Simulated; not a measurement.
# ZrH3: what a guessed cell relaxes into, part 3 of 3

Where does this trial cell of ZrH3 go when cell and atoms are let free?

DFT PBE, scalar-relativistic, plane waves, PAW.

**4. Spin check on a coarse mesh**

Input file input.yaml:

```yaml
crystal:
  lattice:
    - [-1.7261759028, 1.7261759028, 2.4464148664]
    - [1.7261759028, -1.7261759028, 2.4464148664]
    - [1.7261759028, 1.7261759028, -2.4464148664]
  atoms:
    - { symbol: Zr, position: [0.7758384567, 0.7758384567, 0.0], spin: 1.0 }
    - { symbol: H, position: [0.1891571943, 0.1891571943, 0.0] }
    - { symbol: H, position: [0.9880287895, 0.4880287895, 0.5] }
    - { symbol: H, position: [0.4880287895, 0.9880287895, 0.5] }
basis:
  ecutwfc: 420
kpoints:
  mp_grid: { grid: [8, 8, 8] }
hamiltonian:
  xc: pbe
scf:
  occupations: { method: gaussian, width: 0.1 }
  lower_state_search: "off"
output:
  forces: true
  stress: true
  eigenvalues: true
  populations: true
magnetization:
  spin_polarized: true
```

On the command line:

```sh
dft run input.yaml --threads 1 --pin off --max-ram 2560MiB --backend cpu --events-out ev --progress --plain --runs-dir out
```

The log of the run, cut to the lines that bear on the results:

```text
[...]
SCF converged after 17 iterations
Magnetization: 0.0000 μB (7.5000 up, 7.5000 down)
Absolute magnetization: 0.0000 μB (∫|ρ↑−ρ↓|, with the PAW one-centre terms)
Spin contamination: 0.0000 ħ² per cell (⟨S²⟩ above its minimum at these occupations)
[...]
  P = ⅓ Tr σ = -0.0393 GPa (-0.393 kbar)
--- Band table (eV; the first three rows and the last of 118) ---
  k-point 0 ↑: bands = ["-36.4191", "-14.2537", "-14.2537", "-14.2062", "2.0103", "10.4746", "12.4221", "12.4221", "13.3056", "13.8000", "14.8218", "15.4998"]
[...]
--- Löwdin populations: 4 sites ---
  site symbol       q [e]    m [muB]
     0     Zr     11.5955     0.0000
     1      H      1.0833     0.0000
     2      H      1.1377    -0.0000
     3      H      1.1377    -0.0000
  spilling = 0.003051 (of n_electrons = 15.000000)
```

It took 6.6 s on 1 thread of AMD EPYC 7B13 (Zen 3), shared host; peak memory 0.37 GiB.

Site by site:

```csv
atom,Löwdin electrons
Zr1,11.60
H2,1.08
H3,1.14
H4,1.14
```

The same cell is solved with trial moments on Zr. The largest site moment that stays is 0.00 μB and the cell's total 0.00 μB. The workflow keeps spin only above 0.25 μB on a site, so the next run goes without spin.

**5. Full relaxation**

The end of the coarse run is made exact in the group found at a tolerance of 0.06 Å and reduced to its primitive cell.

Input file input.yaml:

```yaml
crystal:
  lattice:
    - [-1.7261759028, 1.7261759028, 2.4464148664]
    - [1.7261759028, -1.7261759028, 2.4464148664]
    - [1.7261759028, 1.7261759028, -2.4464148664]
  atoms:
    - { symbol: Zr, position: [0.7758384567, 0.7758384567, 0.0] }
    - { symbol: H, position: [0.1891571943, 0.1891571943, 0.0] }
    - { symbol: H, position: [0.9880287895, 0.4880287895, 0.5] }
    - { symbol: H, position: [0.4880287895, 0.9880287895, 0.5] }
basis:
  ecutwfc: 420
kpoints:
  mp_grid: { grid: [18, 18, 18] }
hamiltonian:
  xc: pbe
scf:
  occupations: { method: gaussian, width: 0.1 }
output:
  forces: true
  stress: true
  eigenvalues: true
relax:
  adjacent_minimum: "off"
  f_tol: 0.01
  max_steps: 80
  cell: { stress_tol: 0.05 }
```

On the command line:

```sh
dft run input.yaml --threads 1 --pin off --max-ram 2560MiB --backend cpu --events-out ev --progress --plain --runs-dir out
```

The log of the run:

```text
Warning: RAYON_NUM_THREADS=1 ignored (pool sized by the plan → 1); use --threads N
[... 9 set-up lines as earlier in the session ...]
Crystal: 4 atoms, lattice volume = 29.158 Å³
Basis set: ecut = 420 eV, 537 PW (Γ), exchange–correlation on 48×48×48 points (8 copies of the dense FFT grid, shifted against one another)
Bands: 12, of which v1, the nominal top of the filled ones, is band 8 counted from 1 (7 counted from 0)
[... 1 set-up line as earlier in the session ...]
Space group: I4mm (ITA 107), of the structure as read, at distance tolerance 3.1e-5 Å
k-points: 480 of 5832 (time reversal used)
[... 8 set-up lines as earlier in the session ...]
SCF iter   1: F=—  HF=-4232.544425 eV  |F-HF|=—  |Δ(HF+E_count)|=         —  Δρ=5.66e-3  dr2=9.66e-3  ethr=1.77e-3  ⟨swp⟩=4.9  Hψ=29227  notcnv=0
preconditioner: auto → none  [metal: Δε(μ)=0.014 eV  Ē_g=8.290 eV  σ=0.100 eV  W_gap=0.08  n_scr=8 (ndim 8)  ℏωp=18.2 eV  f_vac=0.000  D(μ)=1.36/eV (n_scr^D=14)  sad-step TF]
SCF iter   2: F=—  HF=-4232.542866 eV  |F-HF|=—  |Δ(HF+E_count)|=   1.56e-3  Δρ=3.22e-3  dr2=3.27e-3  ethr=6.44e-5  ⟨swp⟩=1.0  Hψ=9600  notcnv=0
SCF iter   3: F=—  HF=-4232.542297 eV  |F-HF|=—  |Δ(HF+E_count)|=   5.69e-4  Δρ=3.44e-4  dr2=2.98e-5  ethr=2.18e-5  ⟨swp⟩=2.3  Hψ=7007  notcnv=0
SCF iter   4: F=—  HF=-4232.542293 eV  |F-HF|=—  |Δ(HF+E_count)|=   3.79e-6  Δρ=1.44e-4  dr2=4.62e-6  ethr=1.99e-7  ⟨swp⟩=2.1  Hψ=8484  notcnv=0
SCF iter   5: F=—  HF=-4232.542292 eV  |F-HF|=—  |Δ(HF+E_count)|=   8.67e-7  Δρ=2.93e-5  dr2=1.28e-7  ethr=3.08e-8  ⟨swp⟩=2.3  Hψ=8660  notcnv=0
SCF iter   6: F=-4232.542292 eV  HF=-4232.542292 eV  |F-HF|=3.90e-10  |Δ(HF+E_count)|=   8.52e-9  Δρ=8.08e-6  dr2=8.52e-9  ethr=6.67e-10  ⟨swp⟩=4.9  Hψ=19498  notcnv=0
SCF 1 converged in 6 iterations: F = -4232.542292 eV  dr2 = 8.52e-9
relax step   1: F+E_penalty+E_count = -4232.54229209 eV  Δ(F+E_penalty+E_count) = +0.000e0 eV  max|allowed force component| = 4.753e-2 eV/Å  Δτ_max = 0.0000 Å  P = -0.043 GPa  Ω = 29.158 Å³  (6 SCF iters, dr2 threshold 1.00e-7 eV, accepted)
Crystal: 4 atoms, lattice volume = 29.088 Å³
Basis set: ecut = 420 eV, 553 PW (Γ), exchange–correlation on 48×48×48 points (8 copies of the dense FFT grid, shifted against one another)
[... 2 set-up lines as earlier in the session ...]
iter 1 solved again at ethr=1.04e-5 eV; its pass at ethr=3.10e-3 eV (dr2=1.56e-3 eV) is discarded
SCF iter   1: F=—  HF=-4232.541193 eV  |F-HF|=—  |Δ(HF+E_count)|=         —  Δρ=2.97e-3  dr2=1.53e-3  ethr=1.04e-5  ⟨swp⟩=1.5  Hψ=36235  notcnv=0
preconditioner: auto → none  [metal: Δε(μ)=0.021 eV  Ē_g=8.336 eV  σ=0.100 eV  W_gap=0.12  n_scr=8 (ndim 8)  ℏωp=18.2 eV  f_vac=0.000  D(μ)=1.30/eV (n_scr^D=14)]
SCF iter   2: F=—  HF=-4232.540912 eV  |F-HF|=—  |Δ(HF+E_count)|=   2.82e-4  Δρ=1.33e-3  dr2=2.41e-4  ethr=1.02e-5  ⟨swp⟩=1.0  Hψ=5760  notcnv=0
SCF iter   3: F=—  HF=-4232.540892 eV  |F-HF|=—  |Δ(HF+E_count)|=   1.93e-5  Δρ=2.02e-4  dr2=6.67e-6  ethr=1.61e-6  ⟨swp⟩=1.8  Hψ=7176  notcnv=0
SCF iter   4: F=—  HF=-4232.540892 eV  |F-HF|=—  |Δ(HF+E_count)|=   1.36e-7  Δρ=5.83e-5  dr2=7.44e-7  ethr=4.45e-8  ⟨swp⟩=2.8  Hψ=9364  notcnv=0
SCF iter   5: F=-4232.540892 eV  HF=-4232.540892 eV  |F-HF|=3.18e-11  |Δ(HF+E_count)|=   1.06e-7  Δρ=1.05e-5  dr2=1.75e-8  ethr=2.67e-9  ⟨swp⟩=5.0  Hψ=24668  notcnv=0
SCF 2 converged in 5 iterations: F = -4232.540892 eV  dr2 = 1.75e-8
relax step   2: F+E_penalty+E_count = -4232.54089221 eV  Δ(F+E_penalty+E_count) = +1.400e-3 eV  max|allowed force component| = 9.555e-2 eV/Å  Δτ_max = 0.0401 Å  P = +0.241 GPa  Ω = 29.088 Å³  energy of the carried Pulay correction = +9.039e-5 eV  (5 SCF iters, dr2 threshold 4.00e-7 eV, rejected (line search))
Crystal: 4 atoms, lattice volume = 29.148 Å³
Basis set: ecut = 420 eV, 545 PW (Γ), exchange–correlation on 48×48×48 points (8 copies of the dense FFT grid, shifted against one another)
iter 1 solved again at ethr=5.00e-6 eV; its pass at ethr=3.10e-3 eV (dr2=7.49e-4 eV) is discarded
SCF iter   1: F=—  HF=-4232.543522 eV  |F-HF|=—  |Δ(HF+E_count)|=         —  Δρ=1.92e-3  dr2=6.70e-4  ethr=5.00e-6  ⟨swp⟩=2.0  Hψ=36338  notcnv=0
preconditioner: auto → none  [metal: Δε(μ)=0.010 eV  Ē_g=8.316 eV  σ=0.100 eV  W_gap=0.05  n_scr=8 (ndim 8)  ℏωp=18.2 eV  f_vac=0.000  D(μ)=1.34/eV (n_scr^D=14)]
SCF iter   2: F=—  HF=-4232.543389 eV  |F-HF|=—  |Δ(HF+E_count)|=   1.33e-4  Δρ=8.37e-4  dr2=9.79e-5  ethr=4.47e-6  ⟨swp⟩=1.0  Hψ=5801  notcnv=0
SCF iter   3: F=—  HF=-4232.543374 eV  |F-HF|=—  |Δ(HF+E_count)|=   1.43e-5  Δρ=1.49e-4  dr2=3.78e-6  ethr=6.53e-7  ⟨swp⟩=1.1  Hψ=5827  notcnv=0
SCF iter   4: F=—  HF=-4232.543374 eV  |F-HF|=—  |Δ(HF+E_count)|=   6.31e-7  Δρ=4.14e-5  dr2=3.96e-7  ethr=2.52e-8  ⟨swp⟩=2.1  Hψ=8611  notcnv=0
SCF iter   5: F=—  HF=-4232.543374 eV  |F-HF|=—  |Δ(HF+E_count)|=   2.54e-7  Δρ=6.84e-6  dr2=8.56e-9  ethr=2.64e-9  ⟨swp⟩=2.7  Hψ=8791  notcnv=0
SCF iter   6: F=—  HF=-4232.543374 eV  |F-HF|=—  |Δ(HF+E_count)|=  2.14e-10  Δρ=1.30e-6  dr2=3.33e-10  ethr=5.70e-11  ⟨swp⟩=2.3  Hψ=8557  notcnv=0
SCF iter   7: F=-4232.543374 eV  HF=-4232.543374 eV  |F-HF|=3.64e-12  |Δ(HF+E_count)|=  8.19e-12  Δρ=2.06e-7  dr2=9.58e-12  ethr=1.00e-12  ⟨swp⟩=4.0  Hψ=18571  notcnv=0
SCF 3 converged in 7 iterations: F = -4232.543374 eV  dr2 = 9.58e-12
relax step   3: F+E_penalty+E_count = -4232.54337359 eV  Δ(F+E_penalty+E_count) = -1.082e-3 eV  max|allowed force component| = 4.156e-3 eV/Å  Δτ_max = 0.0150 Å  P = -0.018 GPa  Ω = 29.148 Å³  energy of the carried Pulay correction = +1.338e-5 eV  (7 SCF iters, accepted)
Crystal: 4 atoms, lattice volume = 29.135 Å³
iter 1 solved again at ethr=8.83e-8 eV; its pass at ethr=3.10e-3 eV (dr2=1.32e-5 eV) is discarded
SCF iter   1: F=—  HF=-4232.543422 eV  |F-HF|=—  |Δ(HF+E_count)|=         —  Δρ=2.52e-4  dr2=1.81e-5  ethr=8.83e-8  ⟨swp⟩=2.0  Hψ=35201  notcnv=0
preconditioner: auto → none  [metal: Δε(μ)=0.016 eV  Ē_g=8.318 eV  σ=0.100 eV  W_gap=0.09  n_scr=8 (ndim 8)  ℏωp=18.2 eV  f_vac=0.000  D(μ)=1.34/eV (n_scr^D=14)]
SCF iter   2: F=—  HF=-4232.543412 eV  |F-HF|=—  |Δ(HF+E_count)|=   9.39e-6  Δρ=8.58e-5  dr2=1.40e-6  ethr=8.83e-8  ⟨swp⟩=2.6  Hψ=8181  notcnv=0
SCF iter   3: F=—  HF=-4232.543412 eV  |F-HF|=—  |Δ(HF+E_count)|=   2.41e-7  Δρ=2.36e-5  dr2=7.23e-8  ethr=9.32e-9  ⟨swp⟩=2.6  Hψ=8183  notcnv=0
SCF iter   4: F=-4232.543412 eV  HF=-4232.543412 eV  |F-HF|=5.88e-10  |Δ(HF+E_count)|=   3.63e-9  Δρ=7.30e-6  dr2=7.09e-9  ethr=1.94e-10  ⟨swp⟩=4.0  Hψ=18591  notcnv=0
SCF 4 converged in 4 iterations: F = -4232.543412 eV  dr2 = 7.09e-9
relax step   4: F+E_penalty+E_count = -4232.54341196 eV  Δ(F+E_penalty+E_count) = -3.836e-5 eV  max|allowed force component| = 1.402e-3 eV/Å  Δτ_max = 0.0004 Å  P = +0.013 GPa  Ω = 29.135 Å³  energy of the carried Pulay correction = +3.035e-5 eV  (4 SCF iters, dr2 threshold 2.91e-8 eV, accepted)
[... 1 set-up line as earlier in the session ...]
iter 1 solved again at ethr=3.12e-8 eV; its pass at ethr=3.10e-3 eV (dr2=4.68e-6 eV) is discarded
SCF iter   1: F=—  HF=-4232.543399 eV  |F-HF|=—  |Δ(HF+E_count)|=         —  Δρ=8.27e-5  dr2=6.28e-8  ethr=3.12e-8  ⟨swp⟩=3.4  Hψ=47096  notcnv=0
preconditioner: auto → none  [metal: Δε(μ)=0.017 eV  Ē_g=8.319 eV  σ=0.100 eV  W_gap=0.10  n_scr=8 (ndim 8)  ℏωp=18.2 eV  f_vac=0.000  D(μ)=1.33/eV (n_scr^D=14)]
SCF iter   2: F=—  HF=-4232.543401 eV  |F-HF|=—  |Δ(HF+E_count)|=   1.68e-6  Δρ=4.14e-5  dr2=1.51e-8  ethr=4.18e-10  ⟨swp⟩=2.1  Hψ=8485  notcnv=0
SCF iter   3: F=—  HF=-4232.543403 eV  |F-HF|=—  |Δ(HF+E_count)|=   1.80e-6  Δρ=2.63e-6  dr2=1.19e-9  ethr=1.00e-10  ⟨swp⟩=2.0  Hψ=7268  notcnv=0
SCF iter   4: F=-4232.543403 eV  HF=-4232.543403 eV  |F-HF|=3.64e-12  |Δ(HF+E_count)|=   3.54e-9  Δρ=2.19e-7  dr2=5.38e-12  ethr=1.00e-12  ⟨swp⟩=2.8  Hψ=21942  notcnv=0
SCF 5 converged in 4 iterations: F = -4232.543403 eV  dr2 = 5.38e-12
relax step   5: F+E_penalty+E_count = -4232.54340280 eV  Δ(F+E_penalty+E_count) = +9.156e-6 eV  max|allowed force component| = 1.515e-3 eV/Å  Δτ_max = 0.0000 Å  P = +0.011 GPa  Ω = 29.135 Å³  stress off target by 1.79e-2 GPa  SCF on the basis re-selected at this cell (its energy is not comparable with the rows above)  (4 SCF iters)
basis re-selected at this cell: Δ(F+E_penalty+E_count) = +9.156e-6 eV, ΔP = -0.002 GPa vs the last step (what re-selecting the basis moved, of the pressure what is left beyond the Pulay correction that the steps carried, after the strain that the cell walked since its last selection, with what the two solves' SCF thresholds leave and, on support functions, any second-order correction that the steps lacked; it is no measure of the basis error at this ecutwfc). This SCF's stress stands 1.79e-2 GPa from its target on what of the cell is left free (relax.cell.stress_tol is 5.00e-2 GPa) and its largest allowed force component is 1.52e-3 eV/Å (relax.f_tol is 1.00e-2 eV/Å): within both
SCF converged after 4 iterations
Free energy (F): -4232.543403 eV
Harris-Foulkes:  -4232.543403 eV  (|F-HF|=3.64e-12)
Internal energy: -4232.536733 eV  (E = F + TS)
E sigma→0 (E₀):  -4232.540068 eV
Entropy (-TS):   -0.006670 eV (-1.668 meV/atom)
Fermi energy:    13.174779 eV
--- Per-component energies (eV) ---
  E_band       = -103.655367
  E_kinetic    = 377.083433
  E_local      = -654.045090  (includes V_loc(G=0)·N_el)
  E_nonlocal   = 83.447206
  E_hartree    = 200.233094
  E_xc         = -190.686149
  E_vxc        = -228.709842  (∫ρ·V_xc dr)
  E_paw        = -2955.328494  (= ΣΔE_a)
  E_vpaw       = -81.893891  (= ΣTr[D̂ρ^β])
  E_aug_tail   = -0.003326  (compensation charges beyond the density's cutoff)
  E_ewald      = -1093.237405
  E_smearing   = -0.006670  (= −TS)
  E_closure    = 0.000000  (closes the sum)
  Σ components = -4232.543403   (vs F -4232.543403, Δ=0.00e0)
--- Forces (eV/Å), atoms counted from 1 ---
  atom   1  Zr    -0.00000000     0.00000000    -0.00087725
  atom   2  H      0.00000000     0.00000000    -0.00151533
  atom   3  H      0.00000000    -0.00000000     0.00119634
  atom   4  H      0.00000000    -0.00000000     0.00119634
  max |Σ_I F_I| component: 1.01e-7 eV/Å
--- Stress (GPa, compression-positive) ---
        0.017859       0.000000      -0.000000
        0.000000       0.017859       0.000000
       -0.000000       0.000000      -0.003250
  P = ⅓ Tr σ = 0.0108 GPa (0.108 kbar)
--- Band table (eV; the first three rows and the last of 480) ---
  k-point 0: bands = ["-36.4049", "-14.2365", "-14.2365", "-14.1963", "2.0107", "10.5176", "12.4498", "12.4498", "13.2290", "13.8677", "14.8952", "15.3664"]
  k-point 1: bands = ["-36.4023", "-14.2568", "-14.2430", "-14.2016", "2.1113", "10.1819", "12.3568", "12.4355", "13.7629", "13.8231", "14.7966", "15.4343"]
  k-point 2: bands = ["-36.3946", "-14.3130", "-14.2615", "-14.2178", "2.4057", "9.4697", "12.3109", "12.4377", "13.3863", "14.7525", "14.9452", "15.6770"]
  k-point 479: bands = ["-36.3203", "-14.7727", "-14.4217", "-14.4217", "6.2301", "6.2934", "7.6600", "16.2929", "16.4731", "16.4731", "18.4843", "18.4843"]
--- Relaxed structure (4 steps of the walk, 3 accepted, 1 SCFs on fresh bases) ---
  F+E_penalty+E_count = -4232.54340280 eV   max|allowed force component| = 1.515e-3 eV/Å   (the final SCF, on the basis selected at the relaxed cell)
  cell:  # Å, volume = 29.1346 Å³
    - [-1.7199561458856896, 1.7199561458856896, 2.4621491380680447]
    - [1.7199561458856896, -1.7199561458856896, 2.4621491380680447]
    - [1.7199561458856896, 1.7199561458856896, -2.4621491380680447]
  atoms:
    - { symbol: Zr, position: [0.7756696046702408, 0.7756696046702408, 1.0011403680220569e-18] }
    - { symbol: H, position: [0.18617339272983066, 0.18617339272983066, -5.7015592553241095e-19] }
    - { symbol: H, position: [0.9896051162999644, 0.48960511629996445, 0.5] }
    - { symbol: H, position: [0.48960511629996445, 0.9896051162999644, 0.5] }
```

It took 61 s on 1 thread of AMD EPYC 7B13 (Zen 3), shared host; peak memory 0.57 GiB.

Step by step:

```
step  energy from step 1 (eV/cell)  largest force component (eV/Å)  pressure (GPa)  volume (Å³)
   1                        0.0000                          0.0475           -0.04        29.16
   2                        0.0014                          0.0955            0.24        29.09
   3                       -0.0011                          0.0042           -0.02        29.15
   4                       -0.0011                          0.0014            0.01        29.13
   5                       -0.0011                          0.0015            0.01        29.13
```

Step 1 is the start. Step 5 repeats the geometry before it on a plane-wave basis chosen anew for that cell, so its energy need not be comparable with the rows above. Step 2 was tried and not accepted.

Lengths and angles in the start's conventional setting:

|  | before | after | change |
| --- | --- | --- | --- |
| a (Å) | 3.452 | 3.440 | -0.4 % |
| b (Å) | 3.452 | 3.440 | -0.4 % |
| c (Å) | 4.893 | 4.924 | +0.6 % |
| volume (Å³/atom) | 7.29 | 7.28 | -0.1 % |
| shortest distance (Å) | 1.987 | 1.974 | -0.7 % |
| space group (0.01 Å) | I4mm | I4mm | same |

Forces and stress were held to the start's 8 operations: a distortion of lower symmetry was not tested.

**6. Changing settings: ecutrho_ratio 6**

Changes to input.yaml since step 5:

```diff
@@ -12,2 +12,3 @@
   ecutwfc: 420
+  ecutrho_ratio: 6
 kpoints:
@@ -20,4 +21,4 @@
   forces: true
+  eigenvalues: true
   stress: true
-  eigenvalues: true
 relax:
```

On the command line:

```sh
dft run input.yaml --threads 1 --pin off --max-ram 2560MiB --backend cpu --events-out ev --progress --plain --runs-dir out
```

The log of the run, cut to the lines that bear on the results:

```text
Warning: RAYON_NUM_THREADS=1 ignored (pool sized by the plan → 1); use --threads N
[...]
[... 4 set-up lines as earlier in the session ...]
[...]
Crystal: 4 atoms, lattice volume = 29.158 Å³
[...]
  cell:  # Å, volume = 29.1346 Å³
    - [-1.71995627035524, 1.71995627035524, 2.462148894610981]
    - [1.71995627035524, -1.71995627035524, 2.462148894610981]
    - [1.71995627035524, 1.71995627035524, -2.462148894610981]
  atoms:
    - { symbol: Zr, position: [0.7756693541627896, 0.7756693541627896, 1.001056267695158e-18] }
    - { symbol: H, position: [0.18617357124196787, 0.18617357124196787, -5.701100784531352e-19] }
    - { symbol: H, position: [0.9896051522976211, 0.4896051522976212, 0.5] }
    - { symbol: H, position: [0.4896051522976212, 0.9896051522976211, 0.5] }
```

It took 66 s on 1 thread of AMD EPYC 7B13 (Zen 3), shared host; peak memory 0.58 GiB.

| run | ending | energy change | pressure (GPa) | gap (eV) | force (eV/Å) | cycles | time |
| --- | --- | --- | --- | --- | --- | --- | --- |
| step 5 | converged | 0 | 0.0 | 0.00 | 0.00 | - | 61 s |
| variant | converged | 0.0 meV/atom | 0.0 | 0.00 | 0.00 | - | 66 s |

Changing the numerical grids hardly moves the energy: 0.0 meV/atom.

**7. What came out**

What follows sums up all 3 parts. Changes of volume or cell count from the first structure of part 1.

| quantity | value |
| --- | --- |
| symmetry at the end (tolerance 0.05 Å) | space group I4mm (No. 107) |
| conventional cell | a = 3.440 Å, b = 3.440 Å, c = 4.924 Å, α = 90.00°, β = 90.00°, γ = 90.00° |
| volume | 7.28 Å³/atom |
| energy over the elements (uncorrected; H, N, O, F and Cl as molecules) | -0.27 eV/atom |
| gap on the mesh | none (metal) |

The space group I4mm (No. 107) is kept, and the volume per atom shrinks by 37.7 % from the first guess. It lies below the elements, which doesn't yet make it stable: competing phases were not computed in this session. No finished test with a distortion of lower symmetry is shown, so the end may be a saddle point. Other magnetic orders were not searched.
